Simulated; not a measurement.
# CdBr2: which structure is lowest, part 2 of 4

Which of 2 starting structures gives the lowest energy for CdBr2? Each is relaxed alike.

DFT PBE, scalar-relativistic, plane waves, PAW. Earlier steps stand in the parts before.

## Step 4: Second relaxation (candidate A)

Contents of input.yaml:

```yaml
crystal:
  lattice:
    - [3.9173646566, 0.0, 0.0]
    - [-1.9586823283, 3.3925373085, 0.0]
    - [0.0, 0.0, 15.3546531336]
  atoms:
    - { symbol: Cd, position: [0.3333333333, 0.6666666667, 0.25] }
    - { symbol: Cd, position: [0.6666666667, 0.3333333333, 0.75] }
    - { symbol: Br, position: [0.3333333333, 0.6666666667, 0.6367410838] }
    - { symbol: Br, position: [0.6666666667, 0.3333333333, 0.1367410838] }
    - { symbol: Br, position: [0.3333333333, 0.6666666667, 0.8632589162] }
    - { symbol: Br, position: [0.6666666667, 0.3333333333, 0.3632589162] }
basis:
  ecutwfc: 420
kpoints:
  mp_grid: { grid: [12, 12, 2] }
hamiltonian:
  xc: pbe
scf:
  occupations: { method: gaussian, width: 0.02 }
output:
  forces: true
  stress: true
  eigenvalues: true
relax:
  adjacent_minimum: "off"
  f_tol: 0.01
  max_steps: 80
  cell: { stress_tol: 0.05 }
```

Launch:

```sh
dft run input.yaml --threads 1 --pin off --max-ram 2560MiB --backend cpu --events-out ev --progress --plain --runs-dir out
```

Output:

```text
Warning: RAYON_NUM_THREADS=1 ignored (pool sized by the plan → 1); use --threads N
Engine: dft, aarch64-unknown-linux-gnu
Pseudopotentials: kind: paw
Pseudopotential: Cd, paw, valence charge 20, recommended cutoff 420 eV (normal), Cd.paw
Pseudopotential: Br, paw, valence charge 7, recommended cutoff 420 eV (normal), Br.paw
Functional definition: PBE
  parameter kappa = 0.804
  parameter beta = 0.06672455060314922
  exchange = pbe_x(kappa = kappa, mu = beta*pi^2/3)
  correlation = pbe_c(beta = beta)
Crystal: 6 atoms, lattice volume = 204.060 Å³
Basis set: ecut = 420 eV, 4059 PW (Γ), exchange–correlation on 54×54×216 points (8 copies of the dense FFT grid, shifted against one another)
Bands: 41, of which v1, the nominal top of the filled ones, is band 34 counted from 1 (33 counted from 0)
Symmetry: 24 space group operations
Space group: P63/mmc (ITA 194), of the structure as read, at distance tolerance 5.9e-5 Å
k-points: 38 of 288
Non-local potential: Cd, projectors of the file, l = 0: 3, l = 1: 2, l = 2: 2, l = 3: 1
Non-local potential: Br, projectors of the file, l = 0: 2, l = 1: 2, l = 2: 2
PAW form: soft (Blöchl's): semilocal exchange-correlation on the pseudo side does not see the compensation charge
PAW one-centre angular grid: Cd, 590 points (default); XC on 64 Gauss nodes
PAW one-centre angular grid: Br, 110 points (default); XC on 64 Gauss nodes
Initial density: superposition of atomic densities (neutral atoms: chi_scale 0, normalization atom), corrected by the library's trained network
Initial wavefunctions: pseudopotential atomic-orbital guess
Functional: x = pbe(κ = 0.804, μ = 0.2195149727645171), c = pbe(β = 0.06672455060314922)
SCF iter   1: F=—  HF=-27646.219068 eV  |F-HF|=—  |Δ(HF+E_count)|=         —  Δρ=8.48e-4  dr2=2.38e-3  ethr=1.77e-3  ⟨swp⟩=11.4  Hψ=7571  notcnv=0
preconditioner: auto → Resta (q_TF=auto, 2.272 Å⁻¹)  ε∞=3.7  [insulator: Δε(μ)=2.328 eV  Ē_g=11.328 eV  σ=0.020 eV  W_gap=1.00  n_scr=52 (ndim 8)  ℏωp=18.7 eV  f_vac=0.210  D(μ)=0.00/eV (n_scr^D=0)  ε∞_Penn≈3.7]
SCF iter   2: F=—  HF=-27646.221366 eV  |F-HF|=—  |Δ(HF+E_count)|=   2.30e-3  Δρ=5.92e-4  dr2=1.13e-3  ethr=3.50e-6  ⟨swp⟩=3.5  Hψ=3894  notcnv=0  defer=98
SCF iter   3: F=—  HF=-27646.221358 eV  |F-HF|=—  |Δ(HF+E_count)|=   8.38e-6  Δρ=2.97e-4  dr2=2.08e-4  ethr=1.66e-6  ⟨swp⟩=2.0  Hψ=1743  notcnv=0  defer=98
SCF iter   4: F=—  HF=-27646.221467 eV  |F-HF|=—  |Δ(HF+E_count)|=   1.09e-4  Δρ=8.51e-5  dr2=2.52e-5  ethr=3.05e-7  ⟨swp⟩=2.0  Hψ=2443  notcnv=0  defer=98
SCF iter   5: F=—  HF=-27646.221644 eV  |F-HF|=—  |Δ(HF+E_count)|=   1.77e-4  Δρ=3.98e-5  dr2=7.87e-6  ethr=3.70e-8  ⟨swp⟩=2.6  Hψ=2720  notcnv=0  defer=98
SCF iter   6: F=—  HF=-27646.221644 eV  |F-HF|=—  |Δ(HF+E_count)|=   3.93e-7  Δρ=1.52e-5  dr2=1.33e-6  ethr=1.16e-8  ⟨swp⟩=2.6  Hψ=2318  notcnv=0  defer=98
SCF iter   7: F=—  HF=-27646.221644 eV  |F-HF|=—  |Δ(HF+E_count)|=   1.56e-9  Δρ=3.90e-6  dr2=1.11e-7  ethr=1.95e-9  ⟨swp⟩=2.0  Hψ=1859  notcnv=0  defer=98
SCF iter   8: F=-27646.221644 eV  HF=-27646.221644 eV  |F-HF|=6.74e-9  |Δ(HF+E_count)|=   1.14e-8  Δρ=9.74e-7  dr2=1.01e-8  ethr=1.47e-10  ⟨swp⟩=10.4  Hψ=6110  notcnv=0
SCF 1 converged in 8 iterations: F = -27646.221644 eV  dr2 = 1.01e-8
relax step   1: F+E_penalty+E_count = -27646.22164372 eV  Δ(F+E_penalty+E_count) = +0.000e0 eV  max|allowed force component| = 4.661e-4 eV/Å  Δτ_max = 0.0000 Å  P = -0.010 GPa  Ω = 204.060 Å³  (8 SCF iters, dr2 threshold 1.00e-7 eV, accepted)
Initial density: handed on by an earlier stage of this run
Initial wavefunctions: pseudopotential atomic-orbital guess (no wavefunctions were taken with the density)
iter 1 solved again at ethr=4.62e-6 eV; its pass at ethr=3.10e-3 eV (dr2=3.14e-3 eV) is discarded
SCF iter   1: F=—  HF=-27646.221476 eV  |F-HF|=—  |Δ(HF+E_count)|=         —  Δρ=2.29e-6  dr2=1.85e-8  ethr=4.62e-6  ⟨swp⟩=3.3  Hψ=11332  notcnv=0
eigensolver tolerance schedule: the retry pair's looser diagonalisation over-reported the residual by 170152.50 of it (diagonalisation noise at an unbounded share of the residual, at the tolerance the schedule requests for it); recorded, not acted on — ethr = c·dr2/N_el stays at c = 1.0e-1
preconditioner: auto → Resta (q_TF=auto, 2.272 Å⁻¹)  ε∞=3.7  [insulator: Δε(μ)=2.330 eV  Ē_g=11.331 eV  σ=0.020 eV  W_gap=1.00  n_scr=52 (ndim 8)  ℏωp=18.7 eV  f_vac=0.209  D(μ)=0.00/eV (n_scr^D=0)  ε∞_Penn≈3.7]
SCF iter   2: F=—  HF=-27646.221644 eV  |F-HF|=—  |Δ(HF+E_count)|=   1.68e-4  Δρ=1.19e-6  dr2=2.58e-9  ethr=2.72e-11  ⟨swp⟩=4.4  Hψ=5041  notcnv=0
SCF iter   3: F=—  HF=-27646.221644 eV  |F-HF|=—  |Δ(HF+E_count)|=  1.09e-11  Δρ=6.74e-7  dr2=9.94e-10  ethr=3.79e-12  ⟨swp⟩=2.2  Hψ=2239  notcnv=0
SCF iter   4: F=—  HF=-27646.221644 eV  |F-HF|=—  |Δ(HF+E_count)|=  2.84e-10  Δρ=1.26e-7  dr2=7.78e-11  ethr=1.46e-12  ⟨swp⟩=2.1  Hψ=2072  notcnv=0
SCF iter   5: F=-27646.221644 eV  HF=-27646.221644 eV  |F-HF|=0.00e0  |Δ(HF+E_count)|=  4.37e-11  Δρ=9.41e-8  dr2=1.44e-11  ethr=1.00e-12  ⟨swp⟩=5.8  Hψ=5901  notcnv=0
SCF 2 converged in 5 iterations: F = -27646.221644 eV  dr2 = 1.44e-11
relax step   2: F+E_penalty+E_count = -27646.22164372 eV  Δ(F+E_penalty+E_count) = -5.348e-9 eV  max|allowed force component| = 4.757e-4 eV/Å  Δτ_max = 0.0000 Å  P = -0.010 GPa  Ω = 204.060 Å³  stress off target by 1.15e-2 GPa  SCF on the basis re-selected at this cell (its energy is not comparable with the rows above)  (5 SCF iters)
basis re-selected at this cell: Δ(F+E_penalty+E_count) = -5.348e-9 eV, ΔP = -0.000 GPa vs the last step (what re-selecting the basis moved, of the pressure what is left beyond the Pulay correction that the steps carried, after the strain that the cell walked since its last selection, with what the two solves' SCF thresholds leave and, on support functions, any second-order correction that the steps lacked; it is no measure of the basis error at this ecutwfc). This SCF's stress stands 1.15e-2 GPa from its target on what of the cell is left free (relax.cell.stress_tol is 5.00e-2 GPa) and its largest allowed force component is 4.76e-4 eV/Å (relax.f_tol is 1.00e-2 eV/Å): within both
SCF converged after 5 iterations
Free energy (F): -27646.221644 eV
Harris-Foulkes:  -27646.221644 eV  (|F-HF|=0.00e0)
Internal energy: -27646.221644 eV  (E = F + TS)
E sigma→0 (E₀):  -27646.221644 eV
Fermi energy:    3.737220 eV
--- Per-component energies (eV) ---
  E_band       = -1253.870432
  E_kinetic    = 1539.269105
  E_local      = -12260.438567  (includes V_loc(G=0)·N_el)
  E_nonlocal   = 351.050598
  E_hartree    = 5550.301767
  E_xc         = -1407.339163
  E_vxc        = -852.116198  (∫ρ·V_xc dr)
  E_paw        = -17156.716617  (= ΣΔE_a)
  E_vpaw       = -1132.238983  (= ΣTr[D̂ρ^β])
  E_aug_tail   = 0.000027  (compensation charges beyond the density's cutoff)
  E_ewald      = -4262.348795
  E_smearing   = -0.000000  (= −TS)
  E_closure    = -0.000000  (closes the sum)
  Σ components = -27646.221644   (vs F -27646.221644, Δ=0.00e0)
--- Forces (eV/Å), atoms counted from 1 ---
  atom   1  Cd     0.00000000     0.00000000     0.00000000
  atom   2  Cd    -0.00000000     0.00000000     0.00000000
  atom   3  Br     0.00000000     0.00000000    -0.00047569
  atom   4  Br     0.00000000    -0.00000000    -0.00047569
  atom   5  Br    -0.00000000     0.00000000     0.00047569
  atom   6  Br     0.00000000    -0.00000000     0.00047569
  max |Σ_I F_I| component: 4.51e-17 eV/Å
--- Stress (GPa, compression-positive) ---
       -0.011463      -0.000000      -0.000000
        0.000000      -0.011463      -0.000000
        0.000000      -0.000000      -0.008252
  P = ⅓ Tr σ = -0.0104 GPa (-0.104 kbar)
--- Band table (eV; the first three rows and the last of 38) ---
  k-point 0: bands = ["-98.4278", "-98.4278", "-59.5204", "-59.5204", "-59.5204", "-59.5204", "-59.4710", "-59.4710", "-11.0935", "-11.0745", "-10.7061", "-10.6829", "-4.5143", "-4.5143", "-4.5143", "-4.5143", "-4.4595", "-4.4570", "-4.3793", "-4.3793", "-4.3793", "-4.3793", "-0.9588", "-0.7982", "1.5193", "1.9516", "2.2957", "2.2957", "2.3097", "2.3097", "2.5574", "2.5574", "2.5724", "2.5724", "4.9019", "5.3628", "8.1119", "8.5836", "10.4404", "10.9188", "10.9188"]
  k-point 1: bands = ["-98.4278", "-98.4278", "-59.5204", "-59.5204", "-59.5204", "-59.5204", "-59.4710", "-59.4710", "-11.0843", "-11.0843", "-10.6942", "-10.6942", "-4.5143", "-4.5143", "-4.5143", "-4.5143", "-4.4582", "-4.4582", "-4.3793", "-4.3793", "-4.3793", "-4.3793", "-0.8829", "-0.8829", "1.7307", "1.7307", "2.3025", "2.3025", "2.3025", "2.3025", "2.5651", "2.5651", "2.5651", "2.5651", "5.1360", "5.1360", "8.3289", "8.3289", "10.9177", "10.9177", "10.9370"]
  k-point 2: bands = ["-98.4278", "-98.4278", "-59.5204", "-59.5204", "-59.5204", "-59.5204", "-59.4710", "-59.4710", "-11.0697", "-11.0511", "-10.6906", "-10.6681", "-4.5210", "-4.5202", "-4.4999", "-4.4998", "-4.4415", "-4.4398", "-4.3845", "-4.3844", "-4.3769", "-4.3765", "-0.9337", "-0.7855", "1.5611", "1.9510", "2.0226", "2.0545", "2.2340", "2.2500", "2.3630", "2.3885", "2.5373", "2.5549", "5.1679", "5.5601", "8.3955", "8.8616", "10.1282", "10.5301", "10.7721"]
  k-point 37: bands = ["-98.4278", "-98.4278", "-59.5211", "-59.5211", "-59.5210", "-59.5210", "-59.4709", "-59.4709", "-10.6615", "-10.6615", "-10.4259", "-10.4259", "-4.5593", "-4.5593", "-4.3631", "-4.3631", "-4.3540", "-4.3540", "-4.2909", "-4.2909", "-4.2303", "-4.2303", "-0.5805", "-0.5805", "0.2037", "0.2037", "0.5972", "0.5972", "0.7124", "0.7124", "1.4633", "1.4633", "2.4877", "2.4877", "6.3262", "6.3262", "7.8584", "7.8584", "10.7357", "10.7357", "11.5059"]
--- Relaxed structure (1 steps of the walk, 1 accepted, 1 SCFs on fresh bases) ---
  F+E_penalty+E_count = -27646.22164372 eV   max|allowed force component| = 4.757e-4 eV/Å   (the final SCF, on the basis selected at the relaxed cell)
  cell:  # Å, volume = 204.0604 Å³
    - [3.917364656598324, 0.0, 0.0]
    - [-1.958682328299162, 3.3925373085014523, 0.0]
    - [0.0, 0.0, 15.3546531336]
  atoms:
    - { symbol: Cd, position: [0.33333333333333337, 0.6666666666666667, 0.25] }
    - { symbol: Cd, position: [0.6666666666666666, 0.33333333333333337, 0.75] }
    - { symbol: Br, position: [0.33333333333333337, 0.6666666666666667, 0.6367410838] }
    - { symbol: Br, position: [0.6666666666666666, 0.33333333333333337, 0.1367410838] }
    - { symbol: Br, position: [0.33333333333333337, 0.6666666666666667, 0.8632589161999998] }
    - { symbol: Br, position: [0.6666666666666666, 0.33333333333333337, 0.3632589162] }
```

It took 36 s on 1 thread of Arm Neoverse V1, shared host; peak memory 0.55 GiB.

Step by step:

```csv
step,E - E(step 1) (eV/cell),largest force component (eV/Å),pressure (GPa),volume (Å³)
1,0.0000,0.0005,-0.01,204.06
2,0.0000,0.0005,-0.01,204.06
```

Step 1 is the start. Step 2 repeats the geometry before it on a plane-wave basis chosen anew for that cell, so its energy need not be comparable with the rows above.

|  | before | after | change |
| --- | --- | --- | --- |
| a (Å) | 3.917 | 3.917 | 0.0 % |
| b (Å) | 3.917 | 3.917 | 0.0 % |
| c (Å) | 15.355 | 15.355 | 0.0 % |
| volume (Å³/atom) | 34.01 | 34.01 | 0.0 % |
| shortest distance (Å) | 2.853 | 2.853 | 0.0 % |
| space group (0.01 Å) | P6_3/mmc | P6_3/mmc | same |

The run keeps the 24 symmetry operations of the start, so it could not have lowered the symmetry.

## Step 5: Changing settings: ecutrho_ratio 8, occupations.width 0.025, scf.algorithm density_mixing

Changes to input.yaml since step 4:

```diff
@@ -14,2 +14,3 @@
   ecutwfc: 420
+  ecutrho_ratio: 8
 kpoints:
@@ -19,11 +20,7 @@
 scf:
-  occupations: { method: gaussian, width: 0.02 }
+  occupations: { method: gaussian, width: 0.025 }
+  algorithm: density_mixing
 output:
   forces: true
+  eigenvalues: true
   stress: true
-  eigenvalues: true
-relax:
-  adjacent_minimum: "off"
-  f_tol: 0.01
-  max_steps: 80
-  cell: { stress_tol: 0.05 }
```

Launch:

```sh
dft run input.yaml --threads 1 --pin off --max-ram 2560MiB --backend cpu --events-out ev --progress --plain --runs-dir out
```

Output:

```text
Warning: RAYON_NUM_THREADS=1 ignored (pool sized by the plan → 1); use --threads N
Engine: dft, aarch64-unknown-linux-gnu
Pseudopotentials: kind: paw
Pseudopotential: Cd, paw, valence charge 20, recommended cutoff 420 eV (normal), Cd.paw
Pseudopotential: Br, paw, valence charge 7, recommended cutoff 420 eV (normal), Br.paw
Functional definition: PBE
  parameter kappa = 0.804
  parameter beta = 0.06672455060314922
  exchange = pbe_x(kappa = kappa, mu = beta*pi^2/3)
  correlation = pbe_c(beta = beta)
Crystal: 6 atoms, lattice volume = 204.060 Å³
Basis set: ecut = 420 eV, 4059 PW (Γ), exchange–correlation on 80×80×300 points (8 copies of the dense FFT grid, shifted against one another)
Bands: 41, of which v1, the nominal top of the filled ones, is band 34 counted from 1 (33 counted from 0)
Symmetry: 24 space group operations
Space group: P63/mmc (ITA 194), of the structure as read, at distance tolerance 5.9e-5 Å
k-points: 38 of 288
Non-local potential: Cd, projectors of the file, l = 0: 3, l = 1: 2, l = 2: 2, l = 3: 1
Non-local potential: Br, projectors of the file, l = 0: 2, l = 1: 2, l = 2: 2
PAW form: soft (Blöchl's): semilocal exchange-correlation on the pseudo side does not see the compensation charge
PAW one-centre angular grid: Cd, 590 points (default); XC on 64 Gauss nodes
PAW one-centre angular grid: Br, 110 points (default); XC on 64 Gauss nodes
Initial density: superposition of atomic densities (neutral atoms: chi_scale 0, normalization atom), corrected by the library's trained network
Initial wavefunctions: pseudopotential atomic-orbital guess
Functional: x = pbe(κ = 0.804, μ = 0.2195149727645171), c = pbe(β = 0.06672455060314922)
SCF iter   1: F=—  HF=-27646.218767 eV  |F-HF|=—  |Δ(HF+E_count)|=         —  Δρ=8.51e-4  dr2=2.51e-3  ethr=1.77e-3  ⟨swp⟩=11.2  Hψ=7596  notcnv=0  defer=4
preconditioner: auto → Resta (q_TF=auto, 2.272 Å⁻¹)  ε∞=3.7  [insulator: Δε(μ)=2.328 eV  Ē_g=11.328 eV  σ=0.025 eV  W_gap=1.00  n_scr=52 (ndim 8)  ℏωp=18.7 eV  f_vac=0.208  D(μ)=0.00/eV (n_scr^D=0)  ε∞_Penn≈3.7]
SCF iter   2: F=—  HF=-27646.221430 eV  |F-HF|=—  |Δ(HF+E_count)|=   2.66e-3  Δρ=6.08e-4  dr2=1.22e-3  ethr=3.69e-6  ⟨swp⟩=3.3  Hψ=3816  notcnv=0  defer=88
SCF iter   3: F=—  HF=-27646.221396 eV  |F-HF|=—  |Δ(HF+E_count)|=   3.41e-5  Δρ=3.19e-4  dr2=2.55e-4  ethr=1.80e-6  ⟨swp⟩=2.1  Hψ=1766  notcnv=0  defer=53
automatic band count: iteration 3 solves 40 bands in place of 41: the levels show a gap, and the empty bands left out lie too high to hold charge; the band table lists the bands solved (type scf.n_extra_bands for more)
SCF iter   4: F=—  HF=-27646.221493 eV  |F-HF|=—  |Δ(HF+E_count)|=   9.70e-5  Δρ=9.00e-5  dr2=2.78e-5  ethr=3.75e-7  ⟨swp⟩=2.0  Hψ=2443  notcnv=0  defer=53
SCF iter   5: F=—  HF=-27646.221645 eV  |F-HF|=—  |Δ(HF+E_count)|=   1.52e-4  Δρ=4.21e-5  dr2=9.01e-6  ethr=4.09e-8  ⟨swp⟩=2.8  Hψ=2888  notcnv=0  defer=53
SCF iter   6: F=—  HF=-27646.221645 eV  |F-HF|=—  |Δ(HF+E_count)|=   5.76e-7  Δρ=1.60e-5  dr2=1.57e-6  ethr=1.32e-8  ⟨swp⟩=2.7  Hψ=2364  notcnv=0  defer=53
SCF iter   7: F=—  HF=-27646.221645 eV  |F-HF|=—  |Δ(HF+E_count)|=   4.84e-8  Δρ=4.45e-6  dr2=1.43e-7  ethr=2.31e-9  ⟨swp⟩=2.0  Hψ=1845  notcnv=0  defer=53
SCF iter   8: F=-27646.221645 eV  HF=-27646.221645 eV  |F-HF|=9.15e-9  |Δ(HF+E_count)|=   1.76e-8  Δρ=1.14e-6  dr2=1.35e-8  ethr=1.47e-10  ⟨swp⟩=9.1  Hψ=5641  notcnv=0
SCF 1 converged in 8 iterations: F = -27646.221645 eV  dr2 = 1.35e-8
SCF converged after 8 iterations
Free energy (F): -27646.221645 eV
Harris-Foulkes:  -27646.221645 eV  (|F-HF|=9.15e-9)
Internal energy: -27646.221645 eV  (E = F + TS)
E sigma→0 (E₀):  -27646.221645 eV
Fermi energy:    3.737263 eV
--- Per-component energies (eV) ---
  E_band       = -1253.867614
  E_kinetic    = 1539.269597
  E_local      = -12260.432874  (includes V_loc(G=0)·N_el)
  E_nonlocal   = 351.050887
  E_hartree    = 5550.295456
  E_xc         = -1407.339454
  E_vxc        = -852.116502  (∫ρ·V_xc dr)
  E_paw        = -17156.716464  (= ΣΔE_a)
  E_vpaw       = -1132.238749  (= ΣTr[D̂ρ^β])
  E_aug_tail   = 0.000001  (compensation charges beyond the density's cutoff)
  E_ewald      = -4262.348795
  E_smearing   = -0.000000  (= −TS)
  E_closure    = -0.000000  (closes the sum)
  Σ components = -27646.221645   (vs F -27646.221645, Δ=0.00e0)
--- Forces (eV/Å), atoms counted from 1 ---
  atom   1  Cd     0.00000000     0.00000000     0.00000000
  atom   2  Cd    -0.00000000    -0.00000000     0.00000000
  atom   3  Br    -0.00000000     0.00000000    -0.00046457
  atom   4  Br     0.00000000     0.00000000    -0.00046457
  atom   5  Br     0.00000000     0.00000000     0.00046457
  atom   6  Br     0.00000000     0.00000000     0.00046457
  max |Σ_I F_I| component: 7.34e-17 eV/Å
--- Stress (GPa, compression-positive) ---
       -0.011382       0.000000       0.000000
        0.000000      -0.011382      -0.000000
        0.000000      -0.000000      -0.008304
  P = ⅓ Tr σ = -0.0104 GPa (-0.104 kbar)
--- Band table (eV; the first three rows and the last of 38) ---
  k-point 0: bands = ["-98.4278", "-98.4278", "-59.5203", "-59.5203", "-59.5203", "-59.5203", "-59.4710", "-59.4710", "-11.0935", "-11.0745", "-10.7061", "-10.6829", "-4.5143", "-4.5143", "-4.5143", "-4.5143", "-4.4594", "-4.4569", "-4.3793", "-4.3793", "-4.3792", "-4.3792", "-0.9587", "-0.7981", "1.5193", "1.9516", "2.2957", "2.2957", "2.3097", "2.3097", "2.5574", "2.5574", "2.5724", "2.5724", "4.9020", "5.3628", "8.1119", "8.5837", "10.4404", "10.9189"]
  k-point 1: bands = ["-98.4278", "-98.4278", "-59.5203", "-59.5203", "-59.5203", "-59.5203", "-59.4710", "-59.4710", "-11.0843", "-11.0843", "-10.6942", "-10.6942", "-4.5143", "-4.5143", "-4.5143", "-4.5143", "-4.4581", "-4.4581", "-4.3792", "-4.3792", "-4.3792", "-4.3792", "-0.8828", "-0.8828", "1.7307", "1.7307", "2.3025", "2.3025", "2.3025", "2.3025", "2.5651", "2.5651", "2.5651", "2.5651", "5.1360", "5.1360", "8.3289", "8.3289", "10.9177", "10.9177"]
  k-point 2: bands = ["-98.4278", "-98.4278", "-59.5204", "-59.5204", "-59.5203", "-59.5203", "-59.4710", "-59.4710", "-11.0697", "-11.0511", "-10.6906", "-10.6682", "-4.5209", "-4.5201", "-4.4998", "-4.4998", "-4.4414", "-4.4397", "-4.3844", "-4.3844", "-4.3769", "-4.3764", "-0.9337", "-0.7855", "1.5611", "1.9510", "2.0226", "2.0545", "2.2340", "2.2500", "2.3630", "2.3885", "2.5373", "2.5549", "5.1679", "5.5601", "8.3955", "8.8616", "10.1282", "10.5302"]
  k-point 37: bands = ["-98.4277", "-98.4277", "-59.5210", "-59.5210", "-59.5209", "-59.5209", "-59.4709", "-59.4709", "-10.6615", "-10.6615", "-10.4259", "-10.4259", "-4.5593", "-4.5593", "-4.3630", "-4.3630", "-4.3540", "-4.3540", "-4.2909", "-4.2909", "-4.2302", "-4.2302", "-0.5805", "-0.5805", "0.2038", "0.2038", "0.5972", "0.5972", "0.7124", "0.7124", "1.4633", "1.4633", "2.4877", "2.4877", "6.3262", "6.3262", "7.8584", "7.8584", "10.7357", "10.7357"]
```

It took 17 s on 1 thread of Arm Neoverse V1, shared host; peak memory 0.68 GiB.

| run | ending | energy change | pressure (GPa) | gap (eV) | force (eV/Å) | cycles | time |
| --- | --- | --- | --- | --- | --- | --- | --- |
| step 4 | converged | 0 | 0.0 | 2.33 | 0.00 | - | 36 s |
| variant | converged | 0.0 meV/atom (σ→0) | 0.0 | 2.33 | 0.00 | 8 | 17 s |

Changing the numerical grids, smearing and solver leaves the energy as it was (0.0 meV/atom).

## Step 6: Candidate B: anatase type (I4_1/amd, No. 141)

Symmetry: I4_1/amd, No. 141, tetragonal system. Conventional cell: a = 5.320 Å, b = 5.320 Å, c = 13.373 Å, α = 90.00°, β = 90.00°, γ = 90.00°. Around Cd (site symmetry -4m2) lie 6 Br at 2.72 to 2.76 Å. Around Br (site symmetry 2mm) lie 3 Cd at 2.72 to 2.76 Å.

```
CELL_PARAMETERS angstrom
-2.66017 2.66017 6.68662
2.66017 -2.66017 6.68662
2.66017 2.66017 -6.68662
ATOMIC_POSITIONS crystal
Cd 0.00000 0.00000 0.00000
Cd 0.75000 0.25000 0.50000
Br 0.20660 0.20660 0.00000
Br 0.95660 0.45660 0.50000
Br 0.54340 0.04340 0.50000
Br 0.79340 0.79340 0.00000
```

(Continued in part 3 of 4.)
